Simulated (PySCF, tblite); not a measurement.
# C5H11FGeS: geometry, infrared bands and NMR shifts

Wanted: the infrared bands and NMR shifts of C5H11FGeS (`C[S][Ge@H]1[CH2][C@](C)(F)[CH2]1`), by calculation.

Programs: tblite 0.8.0 and PySCF 2.14.0, with density-fitted response routines of our own. Each step states its level of theory. These are calculated values for one molecule in the gas phase, unless marked as measured. Atoms are numbered from 0 throughout.

## (1) The starting structure

19 atoms, charge 0, multiplicity 1; geometry from: force field or distance geometry start.

Bonds of the start (Å): C0–S1 1.83, S1–Ge2 2.18, Ge2–C3 1.92, C3–C4 1.50, C4–C5 1.51, C4–F6 1.38, C4–C7 1.52, C7–Ge2 1.94, C0–H8 1.10, C0–H9 1.11, C0–H10 1.10, Ge2–H11 1.53, C3–H12 1.12, C3–H13 1.12, C5–H14 1.13, C5–H15 1.09, C5–H16 1.11, C7–H17 1.10, C7–H18 1.10.

## (2) Optimising the geometry with GFN2-xTB

The job: settings as JSON, then the geometry in Å.

```
{"job": {"kind": "relax", "xc": "GFN2-xTB", "basis": "xTB"}, "charge": 0, "multiplicity": 1}
C      3.819000    -0.028000    -0.262900
S      2.481400    -0.620400     0.832700
Ge     0.686000    -0.814900    -0.384900
C     -1.000500    -1.004400     0.520800
C     -1.660100    -0.004000    -0.382700
C     -2.848200     0.725000     0.194600
F     -1.976600    -0.506500    -1.628100
C     -0.376200     0.803300    -0.312700
H      3.526600     0.944200    -0.693400
H      3.949700    -0.780000    -1.072700
H      4.710600     0.066900     0.380100
H      0.819900    -1.496300    -1.751800
H     -1.462900    -2.021100     0.509000
H     -0.912500    -0.660300     1.582600
H     -2.442600     1.661000     0.674700
H     -3.581500     0.952200    -0.580400
H     -3.307900     0.046700     0.937900
H     -0.230900     1.317000     0.646000
H     -0.203100     1.429000    -1.201100
```

Command:

```console
OMP_NUM_THREADS=1 python probes_run.py task.json out
```

One launch serves the whole session: the jobs run in the order shown.

Output:

```text
step      E/eV     max force
  0    -712.25535    4.642
  1    -712.71890    1.929
  2    -712.92855    1.524
  3    -713.13727    0.724
  4    -713.20057    0.542
  5    -713.24280    0.457
  6    -713.27214    0.466
  7    -713.30225    0.354
  8    -713.32009    0.312
  9    -713.33556    0.392
 10    -713.35116    0.508
 11    -713.36799    0.465
 12    -713.38115    0.265
 13    -713.38864    0.186
 14    -713.39270    0.142
 15    -713.39570    0.135
 16    -713.39910    0.147
 17    -713.40301    0.182
 18    -713.40685    0.158
 19    -713.40986    0.151
 20    -713.41218    0.132
 21    -713.41432    0.122
 22    -713.41627    0.104
 23    -713.41774    0.098
 24    -713.41884    0.085
 25    -713.42000    0.095
 26    -713.42165    0.110
 27    -713.42394    0.159
 28    -713.42660    0.159
 29    -713.42909    0.121
 30    -713.43100    0.097
 31    -713.43251    0.083
 32    -713.43387    0.081
 33    -713.43502    0.087
 34    -713.43613    0.087
 35    -713.43745    0.089
 36    -713.43908    0.107
 37    -713.44102    0.114
 38    -713.44320    0.114
 39    -713.44568    0.150
 40    -713.44877    0.201
 41    -713.45289    0.205
 42    -713.45799    0.220
 43    -713.46317    0.211
 44    -713.45882    0.522
 45    -713.46813    0.232
 46    -713.47105    0.103
 47    -713.47323    0.098
 48    -713.47756    0.199
 49    -713.48028    0.106
 50    -713.48259    0.112
 51    -713.48436    0.081
 52    -713.48553    0.064
 53    -713.48628    0.062
 54    -713.48677    0.045
 55    -713.48705    0.047
 56    -713.48726    0.035
 57    -713.48745    0.034
 58    -713.48762    0.023
 59    -713.48777    0.027
 60    -713.48795    0.037
 61    -713.48817    0.035
 62    -713.48841    0.030
 63    -713.48864    0.032
 64    -713.48883    0.031
 65    -713.48898    0.031
 66    -713.48908    0.021
 67    -713.48914    0.018
 68    -713.48918    0.017
 69    -713.48923    0.019
 70    -713.48926    0.014
 71    -713.48929    0.009
```

Step by step: (not every step is listed)

```
step  energy from step 0 (eV)  largest force (eV/Å)
   0                   0.0000                4.6419
   1                  -0.4635                1.9287
   2                  -0.6732                1.5239
   3                  -0.8819                0.7242
   4                  -0.9452                0.5422
   5                  -0.9874                0.4575
   6                  -1.0168                0.4658
   7                  -1.0469                0.3543
   8                  -1.0647                0.3123
  13                  -1.1333                0.1861
  18                  -1.1515                0.1584
  23                  -1.1624                0.0975
  28                  -1.1712                0.1590
  33                  -1.1797                0.0865
  38                  -1.1879                0.1143
  43                  -1.2078                0.2109
  48                  -1.2222                0.1992
  53                  -1.2309                0.0624
  58                  -1.2323                0.0234
  63                  -1.2333                0.0323
  66                  -1.2337                0.0210
  67                  -1.2338                0.0181
  68                  -1.2338                0.0170
  69                  -1.2339                0.0189
  70                  -1.2339                0.0140
  71                  -1.2339                0.0088
```

Distances of close pairs at the start and the end, largest changes first:

```
  bond  before (Å)  after (Å)  change (Å)
Ge2–C3       1.924      1.996      +0.072
Ge2–C7       1.937      2.008      +0.071
S1–Ge2       2.178      2.235      +0.057
C5–H14       1.127      1.086      -0.041
C3–H13       1.120      1.088      -0.032
 C3–C4       1.501      1.532      +0.032
C3–H12       1.117      1.086      -0.031
 C0–H9       1.113      1.086      -0.027
```

The end geometry stands in the next job.

## (3) Vibrational analysis with GFN2-xTB

The job: settings as JSON, then the geometry in Å.

```
{"job": {"kind": "ir", "xc": "GFN2-xTB", "basis": "xTB"}, "charge": 0, "multiplicity": 1}
C      3.784362    -0.057466    -0.265544
S      2.580071    -0.566263     1.008596
Ge     0.760662    -0.719897    -0.280289
C     -0.995501    -1.105663     0.585659
C     -1.597564     0.014878    -0.268922
C     -2.817276     0.715103     0.293399
F     -1.957387    -0.581871    -1.484421
C     -0.386750     0.901143    -0.575864
H      3.539731     0.934905    -0.631231
H      3.786668    -0.774130    -1.081699
H      4.753223    -0.045893     0.221447
H      1.105462    -1.507609    -1.547297
H     -1.500211    -2.057152     0.447019
H     -1.006275    -0.842919     1.641000
H     -2.564093     1.190048     1.237097
H     -3.163231     1.472110    -0.407234
H     -3.616823    -0.004085     0.457316
H     -0.253161     1.652127     0.200451
H     -0.461713     1.391885    -1.541782
```

Output:

```text
mode    cm-1     km/mol
  1      24.5      1.85
  2      45.4      4.66
  3      79.7      5.76
  4     100.3      0.75
  5     124.7      4.74
  6     172.8      1.75
  7     191.2      0.34
  8     269.5      2.34
  9     280.2      7.09
 10     369.2     40.48
 11     383.8      7.60
 12     438.5      0.15
 13     445.7      9.23
 14     491.4     32.87
 15     578.5     47.07
 16     596.4    178.95
 17     660.0     15.42
 18     703.2     35.09
 19     714.4     18.90
 20     759.6     54.05
 21     827.4     57.08
 22     885.5     80.03
 23     942.7      0.22
 24     943.5      0.10
 25     948.3      6.19
 26     999.0     39.59
 27    1020.8      1.12
 28    1091.8      5.64
 29    1127.0      7.27
 30    1196.1     29.68
 31    1196.7     36.24
 32    1240.8     30.45
 33    1317.2      1.19
 34    1395.0     10.15
 35    1418.6      5.39
 36    1425.9      3.37
 37    1444.9      7.20
 38    1452.4      8.06
 39    1474.3      1.36
 40    1483.7      4.52
 41    1777.6    419.36
 42    2991.8     13.62
 43    3000.8     24.56
 44    3018.7      6.76
 45    3020.1     18.62
 46    3021.6     11.59
 47    3029.2      7.17
 48    3034.9     23.80
 49    3037.7     19.75
 50    3048.3     26.08
 51    3061.6      1.94
```

The strongest bands and the atoms that carry them (share of the mass-weighted mode):

```
cm⁻¹  km/mol                                  atoms
 369    40.5                      S1 59 %, Ge2 22 %
 578    47.1             C7 36 %, C3 30 %, Ge2 12 %
 596   178.9                               H11 84 %
 760    54.0    F6 19 %, C7 16 %, C3 16 %, H17 10 %
 827    57.1              C3 27 %, C7 26 %, F6 11 %
 886    80.0                       C4 24 %, F6 19 %
 999    39.6  H14 30 %, H13 18 %, C5 15 %, H17 12 %
1778   419.4                               H11 98 %
```

## (4) Nuclear shieldings: PBE0/pcSseg-1

The job, as its differences from that of step 3:

```diff
@@ -1,2 +1,2 @@
-{"job": {"kind": "ir", "xc": "GFN2-xTB", "basis": "xTB"}, "charge": 0, "multiplicity": 1}
+{"job": {"kind": "nmr", "xc": "PBE0", "basis": "pcSseg-1"}, "charge": 0, "multiplicity": 1}
 C      3.784362    -0.057466    -0.265544
```

With the program's defaults for keys left out, this is: GIAO PBE0/pcSseg-1 NMR shielding, non-relativistic, gas phase.

Output:

```text
coarse grid: 72128 points
cycle   1  E = -2771.0705102572  dE =  9.939e-02  |g| = 1.048e+00  |ddm| = 3.964e+00
cycle   2  E = -2770.9993126943  dE =  7.120e-02  |g| = 1.209e+00  |ddm| = 1.453e+00
cycle   3  E = -2771.1926663163  dE = -1.934e-01  |g| = 1.124e-01  |ddm| = 9.327e-01
cycle   4  E = -2771.1945923778  dE = -1.926e-03  |g| = 4.486e-02  |ddm| = 1.245e-01
cycle   5  E = -2771.1949228696  dE = -3.305e-04  |g| = 1.021e-02  |ddm| = 3.927e-02
cycle   6  E = -2771.1949454527  dE = -2.258e-05  |g| = 2.613e-03  |ddm| = 1.264e-02
cycle   7  E = -2771.1949470888  dE = -1.636e-06  |g| = 6.237e-04  |ddm| = 2.757e-03
final grid: 151520 points
cycle   8  E = -2771.1949410529  dE = -6.448e-08  |g| = 7.336e-04  |ddm| = 2.733e-03
cycle   9  E = -2771.1949409906  dE =  6.230e-08  |g| = 8.894e-04  |ddm| = 1.470e-03
cycle  10  E = -2771.1949411781  dE = -1.875e-07  |g| = 8.513e-05  |ddm| = 8.328e-04
cycle  11  E = -2771.1949411798  dE = -1.641e-09  |g| = 1.386e-05  |ddm| = 9.233e-05
cycle  12  E = -2771.1949411798  dE = -2.910e-11  |g| = 4.758e-06  |ddm| = 1.313e-05
converged SCF energy = -2771.1949411798

GIAO shielding tensors (ppm)
atom      isotropic    diamagn.    paramagn.     s11        s22        s33       span
  0 C      171.473     250.046     -78.572    158.095    165.741    190.584     32.489
  1 S      656.052    1058.639    -402.586    569.950    603.116    795.090    225.139
  2 Ge    1324.499    2756.694   -1432.194   1202.718   1265.788   1504.992    302.275
  3 C      145.873     253.647    -107.774    115.034    140.177    182.409     67.376
  4 C       85.253     252.056    -166.803     58.083     67.578    130.097     72.014
  5 C      155.627     246.317     -90.690    136.050    144.844    185.987     49.937
  6 F      325.911     479.688    -153.777    289.901    337.039    350.793     60.892
  7 C      141.974     252.685    -110.712    116.393    137.193    172.335     55.941
  8 H       29.547      30.253      -0.706     23.272     28.172     37.197     13.925
  9 H       29.713      29.110       0.603     23.979     27.944     37.217     13.238
 10 H       29.602      27.331       2.271     23.625     26.286     38.896     15.270
 11 H       25.725      29.981      -4.256     18.278     22.794     36.103     17.826
 12 H       29.347      31.894      -2.547     25.111     27.220     35.711     10.600
 13 H       29.590      32.594      -3.004     25.515     29.450     33.805      8.289
 14 H       30.613      29.704       0.908     26.686     29.367     35.784      9.097
 15 H       30.027      28.596       1.431     26.273     27.781     36.027      9.753
 16 H       30.025      28.246       1.780     26.242     27.699     36.136      9.894
 17 H       29.834      32.997      -3.164     25.869     29.888     33.744      7.875
 18 H       29.354      32.479      -3.126     25.168     27.721     35.173     10.005
```

It took 88 s on 1 thread of Arm Neoverse N1, shared host; peak memory 0.94 GiB.

The references, computed at this level on geometries of the same kind, shield at (ppm): 1H TMS 31.72, 13C TMS 186.9, 19F CFCl3 170.9, 33S CS2 504, 73Ge GeMe4 1331. Their shielding less the atom's gives the shift. The references are single molecules in the gas phase, so shifts against H2O, NH3, PH3, H3PO4 or CFCl3 are not on the usual liquid scales and can be off by tens of ppm. Atoms listed in one row are averaged.

```
        atoms                                                     environment  σ (ppm)  δ (ppm)
           C4                        fully substituted sp3 carbon bonded to F     85.3    101.7
       C3, C7                                            sp3 CH2 bonded to Ge    143.9     43.0
           C5                                                   methyl carbon    155.6     31.3
           C0                                       methyl carbon bonded to S    171.5     15.5
          H11  hydrogen on a germanium bonded to 2 C, S, in a 4-membered ring    25.73     5.99
     H12, H18                             hydrogen on an sp3 CH2 bonded to Ge    29.35     2.37
  H8, H9, H10                         hydrogen on a methyl carbon bonded to S    29.62     2.10
     H13, H17                             hydrogen on an sp3 CH2 bonded to Ge    29.71     2.01
H14, H15, H16                                     hydrogen on a methyl carbon    30.22     1.50
           S1                                          sulfur bonded to C, Ge      656     -152
          Ge2             germanium bonded to 2 C, S, H, in a 4-membered ring     1324        6
           F6                                       fluorine on an sp3 carbon    325.9   -155.0
```

Charges from the same density, by scheme (e):

```
 atoms  Mulliken    IAO  Hirshfeld  ESP fit
    C0     -0.39  -0.49      -0.12    -0.47
    S1     -0.23  -0.16      -0.11    -0.25
   Ge2      0.47   0.67       0.34     0.39
C3, C7     -0.34  -0.52      -0.17    -0.47
    C4     -0.09   0.33       0.10     0.67
    C5     -0.14  -0.43      -0.13    -0.66
    F6     -0.34  -0.34      -0.11    -0.30
```

Mayer bond orders: C0–S1 0.98, S1–Ge2 1.01, Ge2–C3 0.96, C3–C4 0.95, C4–C5 1.03, C4–F6 0.82, C4–C7 0.95, C7–Ge2 0.92.

Ring of atoms Ge2, C3, C4, C7: NICS(0) -0.5, NICS(1) -1.6, NICS(1)zz 4.0 ppm (means of both faces).

## (5) What came out

```
                                                               quantity                             value
                              strongest single infrared mode (GFN2-xTB)             1778 cm⁻¹, 419 km/mol
                                           zero-point energy (GFN2-xTB)                     90.5 kcal/mol
13C shifts against TMS (PBE0/pcSseg-1, means over atoms taken as alike)       101.7, 43.0, 31.3, 15.5 ppm
 1H shifts against TMS (PBE0/pcSseg-1, means over atoms taken as alike)  5.99, 2.37, 2.10, 2.01, 1.50 ppm
                                 33S shifts against CS2 (PBE0/pcSseg-1)                          -152 ppm
                              73Ge shifts against GeMe4 (PBE0/pcSseg-1)                             6 ppm
                               19F shifts against CFCl3 (PBE0/pcSseg-1)                        -155.0 ppm
```

In words: Over 71 steps the energy fell by 1.234 eV; of the close pairs, Ge2–C3 changed most, 1.924 to 1.996 Å. No mode is imaginary among the 51: a minimum at this level. The strongest single mode, at 1778 cm⁻¹, moves mainly H11. Unscaled tight-binding wavenumbers are off by several per cent, some by more. Its intensities can rank the bands wrongly. The most deshielded carbon is C4 (fully substituted sp3 carbon bonded to F), at 101.7 ppm: pulled downfield by the heteroatom. At PBE0/pcSseg-1: The largest span, 302 ppm, is at Ge2, where the paramagnetic term is -1432 ppm. Spin-orbit coupling is left out, which matters for shieldings and couplings at and beside the heavy atoms.
